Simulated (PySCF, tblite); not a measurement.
# C₅H₇PSe: geometry, infrared bands and NMR shifts

Aim: predict the infrared bands and NMR shifts of C₅H₇PSe (`C=CCP1(=[Se])C=C1`).

The runs use tblite 0.8.0 and PySCF 2.14.0, with density-fitted response routines of our own; the level of theory stands in each step. All values are computed, except where a source is named. Atoms are numbered from 0 throughout.

**1. The molecule as given**

14 atoms, charge 0, multiplicity 1; geometry from: force field or distance geometry start.

Bonds of the start (Å): C0–C1 1.32, C1–C2 1.45, C2–P3 1.81, P3–Se4 2.11, P3–C5 1.80, C5–C6 1.35, C6–P3 1.79, C0–H7 1.09, C0–H8 1.09, C1–H9 1.11, C2–H10 1.12, C2–H11 1.13, C5–H12 1.10, C6–H13 1.10.

**2. Relaxing the molecule with GFN2-xTB**

What the job is given:

```
{"job": {"kind": "relax", "xc": "GFN2-xTB", "basis": "xTB"}, "charge": 0, "multiplicity": 1}
C      2.161900     0.471600    -0.041100
C      1.690000    -0.499300     0.711100
C      0.307400    -0.720900     1.105300
P     -0.865900     0.494400     0.443200
Se    -0.584600     2.587000     0.546800
C     -2.549600    -0.108500     0.213300
C     -1.885700     0.047900    -0.954500
H      3.215500     0.584000    -0.284500
H      1.439000     1.190600    -0.423500
H      2.435600    -1.216900     1.100200
H      0.236200    -0.612700     2.221800
H     -0.092300    -1.749500     0.882900
H     -3.459500    -0.385700     0.771900
H     -2.048600    -0.082500    -2.035200
```

Launch:

```console
$ OMP_NUM_THREADS=1 python probes_run.py task.json out
```

The driver reads the jobs from task.json and runs them one after another.

What it wrote:

```text
step      E/eV     max force
  0    -539.89834    2.141
  1    -540.05649    0.956
  2    -540.10774    0.619
  3    -540.14659    0.518
  4    -540.17348    0.730
  5    -540.19543    0.526
  6    -540.20842    0.272
  7    -540.21901    0.306
  8    -540.22730    0.389
  9    -540.23818    0.404
 10    -540.24805    0.280
 11    -540.25475    0.276
 12    -540.25915    0.256
 13    -540.26404    0.273
 14    -540.26899    0.237
 15    -540.27441    0.240
 16    -540.27891    0.241
 17    -540.28196    0.171
 18    -540.28361    0.101
 19    -540.28472    0.122
 20    -540.28601    0.116
 21    -540.28724    0.112
 22    -540.28809    0.081
 23    -540.28868    0.068
 24    -540.28930    0.081
 25    -540.29004    0.087
 26    -540.29088    0.075
 27    -540.29173    0.070
 28    -540.29258    0.072
 29    -540.29356    0.100
 30    -540.29481    0.102
 31    -540.29632    0.118
 32    -540.29810    0.144
 33    -540.30024    0.131
 34    -540.30280    0.144
 35    -540.30559    0.152
 36    -540.30799    0.122
 37    -540.30966    0.104
 38    -540.31099    0.106
 39    -540.31240    0.091
 40    -540.31385    0.103
 41    -540.31514    0.098
 42    -540.31616    0.076
 43    -540.31699    0.077
 44    -540.31775    0.074
 45    -540.31853    0.088
 46    -540.31937    0.090
 47    -540.32055    0.064
 48    -540.32132    0.062
 49    -540.32213    0.068
 50    -540.32266    0.063
 51    -540.32311    0.051
 52    -540.32342    0.045
 53    -540.32360    0.029
 54    -540.32369    0.034
 55    -540.32377    0.030
 56    -540.32388    0.027
 57    -540.32400    0.029
 58    -540.32411    0.027
 59    -540.32422    0.033
 60    -540.32433    0.029
 61    -540.32443    0.022
 62    -540.32449    0.016
 63    -540.32453    0.015
 64    -540.32456    0.016
 65    -540.32461    0.018
 66    -540.32468    0.018
 67    -540.32472    0.012
 68    -540.32474    0.013
 69    -540.32476    0.012
 70    -540.32478    0.014
 71    -540.32481    0.014
 72    -540.32483    0.014
 73    -540.32486    0.017
 74    -540.32488    0.018
 75    -540.32493    0.018
 76    -540.32499    0.020
 77    -540.32504    0.013
 78    -540.32505    0.009
```

Along the way: (not every step is listed)

```csv
step,energy from step 0 (eV),largest force (eV/Å)
0,0.0000,2.1408
1,-0.1582,0.9557
2,-0.2094,0.6192
3,-0.2482,0.5177
4,-0.2751,0.7302
5,-0.2971,0.5257
6,-0.3101,0.2718
7,-0.3207,0.3065
8,-0.3290,0.3895
14,-0.3707,0.2371
20,-0.3877,0.1162
26,-0.3925,0.0750
32,-0.3998,0.1443
38,-0.4126,0.1059
44,-0.4194,0.0743
50,-0.4243,0.0627
56,-0.4255,0.0274
62,-0.4262,0.0157
68,-0.4264,0.0131
73,-0.4265,0.0167
74,-0.4265,0.0175
75,-0.4266,0.0177
76,-0.4266,0.0196
77,-0.4267,0.0133
78,-0.4267,0.0093
```

Close pairs (by a distance rule), those that changed most:

```csv
bond,before (Å),after (Å),change (Å)
C1–C2,1.455,1.495,+0.040
C2–P3,1.814,1.850,+0.035
C2–H11,1.126,1.094,-0.032
C5–H12,1.103,1.072,-0.032
C6–H13,1.101,1.071,-0.029
C2–H10,1.124,1.096,-0.028
P3–Se4,2.114,2.091,-0.023
C1–H9,1.106,1.083,-0.023
```

The final coordinates are the input of the step that follows.

**3. Infrared spectrum with GFN2-xTB**

What the job is given:

```
{"job": {"kind": "ir", "xc": "GFN2-xTB", "basis": "xTB"}, "charge": 0, "multiplicity": 1}
C      2.021604     0.322418    -0.255118
C      1.685496    -0.452829     0.755947
C      0.281653    -0.655051     1.228222
P     -0.867283     0.630512     0.558239
Se    -0.652265     2.624296     1.149676
C     -2.453013    -0.146571     0.148124
C     -1.705252     0.049701    -0.936267
H      3.041917     0.441959    -0.575024
H      1.275469     0.885109    -0.800589
H      2.436486    -1.004725     1.307552
H      0.234229    -0.569696     2.320043
H     -0.095842    -1.642154     0.944911
H     -3.441759    -0.461079     0.415814
H     -1.762118    -0.022364    -2.003671
```

What it wrote:

```text
mode    cm-1     km/mol
  1      48.8      0.81
  2      95.3      0.19
  3     112.4      0.28
  4     151.1      0.68
  5     200.7      5.36
  6     220.3      1.81
  7     251.5      1.33
  8     406.6      4.30
  9     497.8      2.62
 10     548.5     12.45
 11     634.4     43.22
 12     637.3     30.05
 13     720.6    108.53
 14     765.4      4.16
 15     771.0     60.52
 16     827.4    165.09
 17     898.3      2.87
 18     924.5      1.66
 19     947.1      4.53
 20     994.5     11.63
 21    1001.6     14.72
 22    1038.2      4.96
 23    1086.6     15.05
 24    1212.8      1.12
 25    1268.6      1.06
 26    1387.6      4.71
 27    1390.8      4.57
 28    1588.7     44.23
 29    1714.5     11.60
 30    2914.0      7.69
 31    2929.0      7.99
 32    3042.6      2.81
 33    3052.9     73.71
 34    3106.7      4.49
 35    3122.2     14.03
 36    3132.4     27.24
```

The strongest bands and the atoms that carry them (share of the mass-weighted mode):

```csv
cm⁻¹,km/mol,atoms
634,43.2,"H12 29 %, H13 27 %, C5 16 %, C6 12 %"
637,30.1,"H13 25 %, H12 24 %, C6 22 %, C5 18 %"
721,108.5,"C2 35 %, P3 26 %, H10 13 %"
771,60.5,"P3 35 %, C6 12 %, C2 12 %, C5 11 %"
827,165.1,"C2 22 %, H11 21 %, P3 15 %, H10 14 %"
1589,44.2,"C5 46 %, C6 46 %"
3053,73.7,"H9 46 %, H8 44 %"
3132,27.2,H7 89 %
```

**4. Nuclear shieldings: PBE0/pcSseg-1**

Same as in step 3 but for these lines:

```diff
@@ -1,2 +1,2 @@
-{"job": {"kind": "ir", "xc": "GFN2-xTB", "basis": "xTB"}, "charge": 0, "multiplicity": 1}
+{"job": {"kind": "nmr", "xc": "PBE0", "basis": "pcSseg-1"}, "charge": 0, "multiplicity": 1}
 C      2.021604     0.322418    -0.255118
```

Method: GIAO PBE0/pcSseg-1 NMR shielding, non-relativistic, gas phase.

What it wrote:

```text
coarse grid: 56952 points
cycle   1  E = -2936.5596983025  dE =  9.242e-02  |g| = 7.265e-01  |ddm| = 3.775e+00
cycle   2  E = -2936.5447423138  dE =  1.496e-02  |g| = 5.144e-01  |ddm| = 1.494e+00
cycle   3  E = -2936.5959643409  dE = -5.122e-02  |g| = 2.789e-01  |ddm| = 1.272e+00
cycle   4  E = -2936.6180879840  dE = -2.212e-02  |g| = 4.894e-02  |ddm| = 4.805e-01
cycle   5  E = -2936.6184930317  dE = -4.050e-04  |g| = 1.477e-02  |ddm| = 6.395e-02
cycle   6  E = -2936.6185535977  dE = -6.057e-05  |g| = 3.998e-03  |ddm| = 2.146e-02
cycle   7  E = -2936.6185567828  dE = -3.185e-06  |g| = 1.770e-03  |ddm| = 5.136e-03
final grid: 118648 points
cycle   8  E = -2936.6186028852  dE =  1.563e-06  |g| = 3.013e-03  |ddm| = 6.221e-03
cycle   9  E = -2936.6185976991  dE =  5.186e-06  |g| = 5.335e-03  |ddm| = 1.034e-02
cycle  10  E = -2936.6186054076  dE = -7.708e-06  |g| = 3.270e-04  |ddm| = 6.439e-03
cycle  11  E = -2936.6186054346  dE = -2.701e-08  |g| = 7.397e-05  |ddm| = 3.391e-04
cycle  12  E = -2936.6186054358  dE = -1.189e-09  |g| = 1.327e-05  |ddm| = 7.316e-05
cycle  13  E = -2936.6186054358  dE = -5.093e-11  |g| = 2.086e-06  |ddm| = 1.923e-05
converged SCF energy = -2936.6186054358

GIAO shielding tensors (ppm)
atom      isotropic    diamagn.    paramagn.     s11        s22        s33       span
  0 C       56.027     256.271    -200.244    -56.204     63.103    161.183    217.387
  1 C       53.030     254.595    -201.566    -67.090     64.033    162.147    229.237
  2 C      130.780     254.397    -123.617     98.548    127.538    166.255     67.708
  3 P      421.108     961.917    -540.809    185.624    225.446    852.254    666.629
  4 Se    2067.052    2999.215    -932.164   1454.602   2064.646   2681.907   1227.306
  5 C       20.981     265.299    -244.318   -121.343      3.949    180.336    301.680
  6 C       20.372     258.602    -238.230   -115.891      4.989    172.018    287.909
  7 H       25.780      28.638      -2.858     23.621     25.155     28.566      4.945
  8 H       25.081      32.005      -6.924     21.356     23.952     29.936      8.580
  9 H       25.662      29.066      -3.404     23.204     26.581     27.200      3.996
 10 H       28.055      29.382      -1.326     24.583     27.678     31.905      7.322
 11 H       29.276      31.274      -1.997     24.740     27.833     35.256     10.516
 12 H       22.101      32.432     -10.331     18.303     23.299     24.699      6.396
 13 H       22.156      32.059      -9.903     18.552     23.636     24.282      5.730
```

Wall time 29 s (1 thread of Arm Neoverse V1, shared host); peak memory 0.77 GiB.

The references, computed at this level on geometries of the same kind, shield at (ppm): 1H TMS 31.72, 13C TMS 186.9, 31P H3PO4 318.4, 77Se Me2Se 1758. Their shielding less the atom's gives the shift. The references are single molecules in the gas phase, so shifts against H2O, NH3, PH3, H3PO4 or CFCl3 are not on the usual liquid scales and can be off by tens of ppm. Atoms listed in one row are averaged.

```csv
atoms,environment,σ (ppm),δ (ppm)
"C5, C6",alkene CH,20.7,166.2
C1,alkene CH,53.0,133.9
C0,terminal =CH2 carbon,56.0,130.9
C2,allylic sp3 CH2 bonded to P,130.8,56.1
"H12, H13",hydrogen on an alkene CH,22.13,9.59
H8,hydrogen on a terminal =CH2 carbon,25.08,6.64
H9,hydrogen on an alkene CH,25.66,6.06
H7,hydrogen on a terminal =CH2 carbon,25.78,5.94
"H10, H11",hydrogen on an allylic sp3 CH2 bonded to P,28.67,3.05
P3,"phosphorus bonded to 3 C, Se, in a 3-membered ring",421.1,-102.7
Se4,selenium bonded to P,2067,-309
```

Charges from the same density, by scheme (e):

```csv
atoms,Mulliken,IAO,Hirshfeld,ESP fit
C0,-0.14,-0.31,-0.10,-0.39
C1,-0.23,-0.14,-0.04,-0.18
C2,-0.31,-0.47,-0.10,0.05
P3,0.45,0.93,0.28,-0.02
Se4,-0.37,-0.51,-0.30,-0.24
"C5, C6",-0.19,-0.34,-0.07,-0.16
```

Mayer bond orders: C0–C1 2.00, C1–C2 1.03, C2–P3 0.89, P3–Se4 1.56, P3–C5 0.90, C5–C6 1.61, C6–P3 0.89.

Ring of atoms P3, C5, C6: NICS(0) -16.6, NICS(1) -6.7, NICS(1)zz -11.1 ppm (means of both faces).

In rings of three or four atoms NICS is ruled by the nearby σ bonds, so it says little on aromaticity.

**5. Outcome**

```
                                                               quantity                             value
                              strongest single infrared mode (GFN2-xTB)              827 cm⁻¹, 165 km/mol
                                           zero-point energy (GFN2-xTB)                     62.4 kcal/mol
13C shifts against TMS (PBE0/pcSseg-1, means over atoms taken as alike)     166.2, 133.9, 130.9, 56.1 ppm
 1H shifts against TMS (PBE0/pcSseg-1, means over atoms taken as alike)  9.59, 6.64, 6.06, 5.94, 3.05 ppm
                               31P shifts against H3PO4 (PBE0/pcSseg-1)                        -102.7 ppm
                              77Se shifts against Me2Se (PBE0/pcSseg-1)                          -309 ppm
```

What this shows: Relaxing lowered the energy by 0.427 eV in 78 steps; the close pair that moved most is C1–C2, from 1.455 to 1.495 Å. No mode is imaginary among the 36: a minimum at this level. The strongest single mode, at 827 cm⁻¹, is spread over several atoms, C2, H11, P3, H10 among them. GFN2-xTB is a fitted tight-binding method: band positions and strengths are rough. Its intensities can rank the bands wrongly. At PBE0/pcSseg-1: Shielding is most anisotropic at Se4 (span 1227 ppm, paramagnetic term -932 ppm). Spin-orbit coupling is left out, which matters for shieldings and couplings at and beside the heavy atoms.
